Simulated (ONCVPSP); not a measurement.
# F: generating and testing an ONCV potential

Aim: build the potential from the settings below, then test how well it stands in for the atom: other configurations, scattering, ghost states and the plane-wave cutoff that it needs.

Method: ONCVPSP 4.0.1.1 (patched build), PBE, scalar-relativistic.

## (1) Starting point

The settings as typed:

| Property | Result |
| --- | --- |
| element | fluorine (F, Z = 9) |
| type | optimised norm-conserving Vanderbilt (ONCV) |
| frozen core | [He] |
| valence charge | 7 |
| reference configuration | 2s2 2p4.5 (charge +0.5) |
| partial waves | 2s: rc 0.55 bohr, ncon 5, nbas 8, qcut 14.8 1/bohr, 2 projectors, debl 3.6 Ha; 2p: rc 1.05 bohr, ncon 4, nbas 8, qcut 13.5 1/bohr, 1 projector; d scattering state at 0.46 Ha: rc 0.95 bohr, ncon 4, nbas 8, qcut 9.7 1/bohr, 1 projector |
| local potential | polynomial inside 0.45 bohr (lpopt 1, dvloc0 0 Ha) |
| core correction | Teter function, fcfact 4.5, rcfact 1.6 |

An earlier all-electron run gives the scale for the radii.

All-electron outer shells of the reference configuration (PBE, scalar-relativistic, ld1.x):

| shell | level (eV) | outermost node (bohr) | outermost maximum (bohr) |
| --- | --- | --- | --- |
| 1s | -673.03 | – | 0.11 |
| 2s | -38.21 | 0.24 | 0.76 |
| 2p | -19.23 | – | 0.70 |

## (2) The generation run

F.dat

```
# ATOM AND REFERENCE CONFIGURATION
# atsym  z   nc   nv     iexc    psfile
  F 9.00    1    2        4      upf
#
#   n    l    f
    1    0    2.00
    2    0    2.00
    2    1    4.50
#
# PSEUDOPOTENTIAL AND OPTIMIZATION
# lmax
    2
#
#   l,   rc,      ep,       ncon, nbas, qcut
    0    0.55    0.00    5    8   14.80
    1    1.05    0.00    4    8   13.50
    2    0.95    0.46    4    8    9.70
#
# LOCAL POTENTIAL
# lloc, lpopt,  rc(5),   dvloc0
    4    1    0.45    0.00
#
# VANDERBILT-KLEINMAN-BYLANDER PROJECTORs
# l, nproj, debl
    0    2    3.60
    1    1    3.60
    2    1    0.90
#
# MODEL CORE CHARGE
# icmod, fcfact, rcfact
    3    4.50    1.60
#
# LOG DERIVATIVE ANALYSIS
# epsh1, epsh2, depsh
   -3.00    5.00    0.02
#
# OUTPUT GRID
# rlmax, drl
    6.00    0.01
#
# TEST CONFIGURATIONS
# ncnf
    4
# nvcnf
#   n    l    f
    2
    2    0    2.00
    2    1    5.00
#
    2
    2    0    2.00
    2    1    4.00
#
    2
    2    0    2.00
    2    1    3.00
#
    2
    2    0    2.00
    2    1    2.00
#
```

Started as:

```
oncvpsp.x < F.dat > F.out
```

Output in F.out (without the consistency checks and plot data):

```text
ONCVPSP  (Optimized Norm-Conservinng Vanderbilt PSeudopotential)
scalar-relativistic version 4.0.1.1, modified

#   n    l    f        energy (Ha)
    1    0    2.00    -2.4733570E+01
    2    0    2.00    -1.4040689E+00
    2    1    4.50    -7.0677430E-01

Reference configufation results
  iterations    23
  all-electron total energy (Ha)   -9.94671589D+01

Begin loop to  construct optimized pseudo wave functions
and semi-local pseudopoentials for all angular momenta

   Wellstate for l =  0  n =  4
     eigenvalue =   2.1959
     asymptotic potential =   2.6959
     half-point radius =  2.7473

Calculating optimized projector #   1

 for l=   0

    Fraction of norm inside rc  0.135213
    Optimizing pswf for qcut=  14.81 a_B^-1,  ecut= 109.74 Ha
    Residual kinetic energy error=  9.07D-03 Ha

    Energy error per electron        Cutoff
         Ha          eV             Ha
         0.01000     0.27211      105.47
         0.00100     0.02721      461.12
         0.00010     0.00272      559.10
         0.00001     0.00027      623.19

Calculating optimized projector #   2

 for l=   0

    Fraction of norm inside rc  0.022789
    Optimizing pswf for qcut=  14.81 a_B^-1,  ecut= 109.74 Ha
    Residual kinetic energy error=  5.24D-04 Ha

    Energy error per electron        Cutoff
         Ha          eV             Ha
         0.01000     0.27211       30.86
         0.00100     0.02721       53.39
         0.00010     0.00272      628.21
         0.00001     0.00027      758.95

Calculating optimized projector #   1

 for l=   1

    Fraction of norm inside rc  0.597424
    Optimizing pswf for qcut=  13.50 a_B^-1,  ecut=  91.10 Ha
    Residual kinetic energy error=  5.07D-07 Ha

    Energy error per electron        Cutoff
         Ha          eV             Ha
         0.01000     0.27211       46.05
         0.00100     0.02721       60.68
         0.00010     0.00272       72.11
         0.00001     0.00027       80.48

   Wellstate for l =  2  n =  3
     eigenvalue =   0.4600
     asymptotic potential =   0.9600
     half-point radius =  4.2309

Calculating optimized projector #   1

 for l=   2

    Fraction of norm inside rc  0.005110
    Optimizing pswf for qcut=   9.70 a_B^-1,  ecut=  47.02 Ha
    Residual kinetic energy error=  3.78D-06 Ha

    Energy error per electron        Cutoff
         Ha          eV             Ha
         0.01000     0.27211        4.33
         0.00100     0.02721       13.42
         0.00010     0.00272       27.25
         0.00001     0.00027       41.35

Construct Vanderbilt / Kleinmman-Bylander projectors

B matrix Hermiticity error, ll=   0
   1   2   -1.7365E-04

  Orthonormal projector coefficients -1.2591E+02  1.5601E+01

Model core correction analysis
  based on d2Exc/dn_idn_j

d2excae - all-electron derivatives

   -5.786029D-02   -5.060859D-02
   -5.061041D-02   -4.993240D-02

d2excps - pseudofunction derivatives with no core correction

   -5.682943D-02   -5.240867D-02
   -5.241027D-02   -5.235489D-02

rms 2nd derivative error    1.831048E-03

rmatch, rhocmatch    0.3237   19.8198

Teter function model core charge with specified parameters

d2excps - pseudofunction derivatives with core correction

   -5.642539D-02   -5.161394D-02
   -5.161529D-02   -5.028279D-02

rms 2nd derivative error    1.024967E-03

Pseudoatom total energy  -23.863188

Diagnostic tests using Vanderbilt-Kleinman-Bylander pseudopotentials
  1 or more projectors used as specified by nproj input data

   l    rcore       rmatch      e in        delta e   norm test  slope test

   0   0.5513508   0.5680910  -1.4040689   0.0000099   1.0000859   1.0000578
   0   0.5513508   0.5680910   2.1959311   0.0002435   1.0003750   1.0003750

   1   1.0519859   1.0839265  -0.7067743  -0.0000100   0.9999978   1.0000205

   2   0.9502639   0.9791160   0.4600000   0.0000626   1.0000028   1.0000028

 Testing for bound ghosts
   n   l    E NL Schr. Eq   E Basis Diag.   E Cutoff

       0                      -20.830369    853.82  WARNING - GHOST(-)
   1   0       -1.404059       -1.003714    853.82

   2   1       -0.706784       -0.692429    200.26

   3   2       -0.014288        1.198791    281.87

 Testing for highly-localized positive-energy ghosts
       l    <radius>/rc     E Basis Diag.   E Cutoff

Test configuration 0

   n   l     f        eae           eps        diff
   1   0  2.0000  -24.73357002
   2   0  2.0000   -1.40406893   -1.40405906    9.87D-06
   2   1  4.5000   -0.70677430   -0.70678432   -1.00D-05

    Total energies and differences
      AE_ref= -9.94671589D+01  AE_tst= -9.94671589D+01  dif=  0.00D+00
      PS_ref= -2.38631876D+01  PS_tst= -2.38631876D+01  dif= -2.84D-14
      PSP excitation error=  2.84D-14

Test configuration 1

   n   l     f        eae           eps        diff
   1   0  2.0000  -24.37853201
   2   0  2.0000   -1.09878951   -1.09855434    2.35D-04
   2   1  5.0000   -0.40834358   -0.40836594   -2.24D-05

    Total energies and differences
      AE_ref= -9.94671589D+01  AE_tst= -9.97443626D+01  dif= -2.77D-01
      PS_ref= -2.38631876D+01  PS_tst= -2.41404240D+01  dif= -2.77D-01
      PSP excitation error=  3.28D-05

Test configuration 2

   n   l     f        eae           eps        diff
   1   0  2.0000  -25.14104769
   2   0  2.0000   -1.74146106   -1.74167651   -2.15D-04
   2   1  4.0000   -1.04032161   -1.04014351    1.78D-04

    Total energies and differences
      AE_ref= -9.94671589D+01  AE_tst= -9.90317940D+01  dif=  4.35D-01
      PS_ref= -2.38631876D+01  PS_tst= -2.34278287D+01  dif=  4.35D-01
      PSP excitation error=  6.03D-06

Test configuration 3

   n   l     f        eae           eps        diff
   1   0  2.0000  -26.10145694
   2   0  2.0000   -2.49865894   -2.49889822   -2.39D-04
   2   1  3.0000   -1.80083139   -1.79901631    1.82D-03

    Total energies and differences
      AE_ref= -9.94671589D+01  AE_tst= -9.76211871D+01  dif=  1.85D+00
      PS_ref= -2.38631876D+01  PS_tst= -2.20179610D+01  dif=  1.85D+00
      PSP excitation error=  7.45D-04

Test configuration 4

   n   l     f        eae           eps        diff
   1   0  2.0000  -27.24451375
   2   0  2.0000   -3.35182559   -3.35039014    1.44D-03
   2   1  2.0000   -2.67390524   -2.66692042    6.98D-03

    Total energies and differences
      AE_ref= -9.94671589D+01  AE_tst= -9.53928083D+01  dif=  4.07D+00
      PS_ref= -2.38631876D+01  PS_tst= -1.97934847D+01  dif=  4.07D+00
      PSP excitation error=  4.65D-03
```

It took 3.8 s on 1 thread of Neoverse-N1, shared host.

Partial waves on a coarse radial grid (AE all-electron, PS pseudo):

| r (bohr) | 2s AE | 2s PS |
| --- | --- | --- |
| 0.053 | -0.3989 | 0.0857 |
| 0.105 | -0.4515 | 0.1576 |
| 0.158 | -0.3311 | 0.2279 |
| 0.210 | -0.1375 | 0.3028 |
| 0.262 | 0.0779 | 0.3756 |
| 0.315 | 0.2902 | 0.4469 |
| 0.368 | 0.4799 | 0.5360 |
| 0.420 | 0.6382 | 0.6492 |
| 0.473 | 0.7692 | 0.7698 |
| 0.525 | 0.8688 | 0.8687 |
| 0.578 | 0.9437 | 0.9436 |
| 0.630 | 0.9935 | 0.9934 |
| 0.683 | 1.0240 | 1.0240 |
| 0.735 | 1.0372 | 1.0371 |
| 0.788 | 1.0367 | 1.0366 |
| 0.840 | 1.0251 | 1.0250 |
| 0.893 | 1.0044 | 1.0043 |
| 0.945 | 0.9773 | 0.9773 |
| 0.998 | 0.9446 | 0.9446 |
| 1.050 | 0.9089 | 0.9088 |
| 1.102 | 0.8707 | 0.8707 |
| 1.155 | 0.8302 | 0.8302 |
| 1.208 | 0.7890 | 0.7889 |
| 1.260 | 0.7483 | 0.7483 |
| 1.313 | 0.7072 | 0.7072 |
| 1.365 | 0.6676 | 0.6676 |

Densities times 4π (e/bohr³); a dash where the program caps the true core:

| r (bohr) | pseudo valence | true core | model core |
| --- | --- | --- | --- |
| 0.053 | 6.125 | – | 86.27 |
| 0.158 | 10.77 | – | 66.28 |
| 0.262 | 17.3 | 55.91 | 38.88 |
| 0.368 | 20.55 | 9.537 | 16.53 |
| 0.473 | 20.53 | 1.701 | 4.851 |
| 0.578 | 17.4 | 0.3113 | 0.8443 |
| 0.683 | 13.31 | 0.0583 | 0.05623 |
| 0.788 | 9.755 | 0.01107 | 0.0001691 |
| 0.893 | 7.036 | 0.002124 | 0.001602 |
| 0.998 | 5.036 | 0.0004131 | 8.644e-05 |
| 1.102 | 3.593 | 8.286e-05 | 7.016e-05 |
| 1.208 | 2.536 | 1.611e-05 | 3.712e-05 |
| 1.313 | 1.794 | 3.283e-06 | 9.446e-07 |

## (3) Transferability, from the output's test configurations

The tests as a table, with energies relative to 2s2 2p4.5.

| valence configuration | charge | ΔE all-electron (eV) | error AE − PS (meV) |
| --- | --- | --- | --- |
| 2s2 2p5 | 0 | -7.543 | +0.9 |
| 2s2 2p4 | +1 | 11.847 | +0.2 |
| 2s2 2p3 | +2 | 50.231 | +20 |
| 2s2 2p2 | +3 | 110.869 | +127 |

## (4) Does it scatter like the atom?

Taken from the files of the generation run. The phase is arctan(r·R′/R) of the radial function R, unwrapped, with energies in Ha. A pole is an energy at which the radial function vanishes at the test radius. The pseudo phase is shifted by a multiple of π to meet the all-electron one at the reference energy. Levels narrower than the energy grid can be missing from the poles. The last column is the largest difference on the grid between −0.5 and +0.5 Ha.

```tsv
channel	radius (bohr)	reference (Ha)	poles AE	poles PS	window around the reference with phases within 0.05 rad (Ha)	largest difference near zero (rad)
s	0.56	-1.40	none	none	the whole range	0.000
p	1.06	-0.71	1.36	1.39	below 4.4	0.001
d	0.96	0.46	none	none	the whole range	0.000
```

Phases (rad) along the scan:

| E (Ha) | p AE | p PS | d AE | d PS |
| --- | --- | --- | --- | --- |
| -2.98 | 0.659 | 0.662 | 1.096 | 1.096 |
| -2.54 | 0.439 | 0.442 | 1.068 | 1.068 |
| -2.10 | 0.115 | 0.118 | 1.036 | 1.036 |
| -1.66 | -0.299 | -0.297 | 0.998 | 0.998 |
| -1.22 | -0.695 | -0.695 | 0.954 | 0.954 |
| -0.78 | -0.991 | -0.991 | 0.902 | 0.902 |
| -0.34 | -1.191 | -1.191 | 0.839 | 0.839 |
| 0.10 | -1.330 | -1.329 | 0.762 | 0.762 |
| 0.54 | -1.432 | -1.431 | 0.668 | 0.668 |
| 0.98 | -1.512 | -1.510 | 0.551 | 0.552 |
| 1.42 | -1.579 | -1.575 | 0.408 | 0.408 |
| 1.86 | -1.638 | -1.632 | 0.235 | 0.236 |
| 2.30 | -1.694 | -1.686 | 0.035 | 0.036 |
| 2.74 | -1.751 | -1.739 | -0.180 | -0.178 |
| 3.18 | -1.811 | -1.794 | -0.392 | -0.391 |
| 3.62 | -1.879 | -1.854 | -0.585 | -0.583 |
| 4.06 | -1.961 | -1.925 | -0.750 | -0.748 |
| 4.50 | -2.065 | -2.010 | -0.886 | -0.883 |
| 4.94 | -2.207 | -2.120 | -0.996 | -0.993 |

## (5) Plane-wave cutoff and ghosts

Read off the output, the cutoffs (Ha) at which the residual kinetic energy of the hardest occupied pseudo-wave falls to 1 and 0.1 mHa per electron: 461 Ha and 559 Ha.

The program's own ghost test: GHOST(-) flagged for s at -566.8 eV; no localised positive-energy state flagged.

Cutoff (Ha) at which the first wave of each channel reaches a given error (Ha per electron):

| error | s | p | d |
| --- | --- | --- | --- |
| 1.0e-02 | 105.5 | 46.0 | 4.3 |
| 3.2e-03 | 305.2 | 53.7 | 8.0 |
| 1.0e-03 | 461.1 | 60.7 | 13.4 |
| 3.2e-04 | 518.2 | 66.3 | 20.0 |
| 1.0e-04 | 559.1 | 72.1 | 27.3 |
| 3.2e-05 | 592.1 | 76.6 | 34.5 |
| 1.0e-05 | 623.2 | 80.5 | 41.4 |

## (6) Summary of results

| quantity | value |
| --- | --- |
| cutoffs for 1 and 0.1 mHa per electron, occupied waves | 461 Ha and 559 Ha |
| bound ghosts | s at -566.82 eV |
| GHOST(+) flags | none at low energy |
| largest test error (AE − PS) | +127 meV, for 2s2 2p2 |
| largest phase difference near zero energy, channels read | 0.001 rad |
| rms error of d²Exc/dn², without and with the model core | 1.83 and 1.02 mHa |

In words: It has a bound ghost (s), a state that the atom doesn't have, and that rules the file out. By total energies transferability is fair for so large an energy: the largest error is 127 meV on 110.9 eV, for 2s2 2p2. That test lies far up in energy; among those under 40 eV, nearer to bonding, the largest error is 0.9 meV. By its cutoff, 461 Ha for the looser tolerance, it is very hard. At the looser tolerance the 2s wave is the slowest; 2p needs 61 Ha. Near zero energy the phases of the channels with partial waves agree within 0.001 rad. These are tests on the free atom; a crystal test is still owed.
